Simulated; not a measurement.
# ZrH2: the cost of one run

Program: an electronic-structure code. Level of theory: DFT r2SCAN, scalar-relativistic, plane waves, PAW. These are calculated values, not measurements.

1 further run of the same task is left out (set aside as unsound or not needed). Runs told in other sessions of the task aren't counted.

**1. Starting point**

Symmetry: Fm-3m, No. 225, cubic system. Conventional cell: a = 4.547 Å, b = 4.547 Å, c = 4.547 Å, α = 90.00°, β = 90.00°, γ = 90.00°. Nb (site symmetry m-3m) has 8 H at 1.97 Å in its first shell of neighbours. H (site symmetry -43m) has 4 Nb at 1.97 Å in its first shell of neighbours.

Structure file:

```
Nb H
1.0
     0.00000    2.27340    2.27340
     2.27340    0.00000    2.27340
     2.27340    2.27340    0.00000
Nb H
1 2
Direct
  0.00000 0.00000 0.00000
  0.25000 0.25000 0.25000
  0.75000 0.75000 0.75000
```

It is the result of an earlier relaxation at this level (volume 7.83 Å³/atom; gap on the mesh: none (metal)).

**2. Nb → Zr: the starting cell**

ZrH2 starts from the relaxed positions of NbH2, with all lengths scaled by 1.029, a guess from tabulated radii.

**3. Probe: one point at the start (ZrH2)**

File input.yaml:

```yaml
crystal:
  lattice:
    - [0.0, 2.3396286088, 2.3396286088]
    - [2.3396286088, 0.0, 2.3396286088]
    - [2.3396286088, 2.3396286088, 0.0]
  atoms:
    - { symbol: Zr, position: [0.0, 0.0, 0.0] }
    - { symbol: H, position: [0.25, 0.25, 0.25] }
    - { symbol: H, position: [0.75, 0.75, 0.75] }
basis:
  ecutwfc: 500
kpoints:
  mp_grid: { grid: [6, 6, 6] }
hamiltonian:
  xc: r2scan
scf:
  occupations: { method: gaussian, width: 0.1 }
output:
  forces: true
  stress: true
  eigenvalues: true
```

Run with:

```
$ dft run input.yaml --threads 1 --pin off --max-ram 2560MiB --backend cpu --events-out ev --progress --plain --runs-dir out
```

Q: Estimate wall time and peak memory on 1 thread of Arm Neoverse V2, shared host.

About 1.2 s, with a peak of 0.32 GiB.
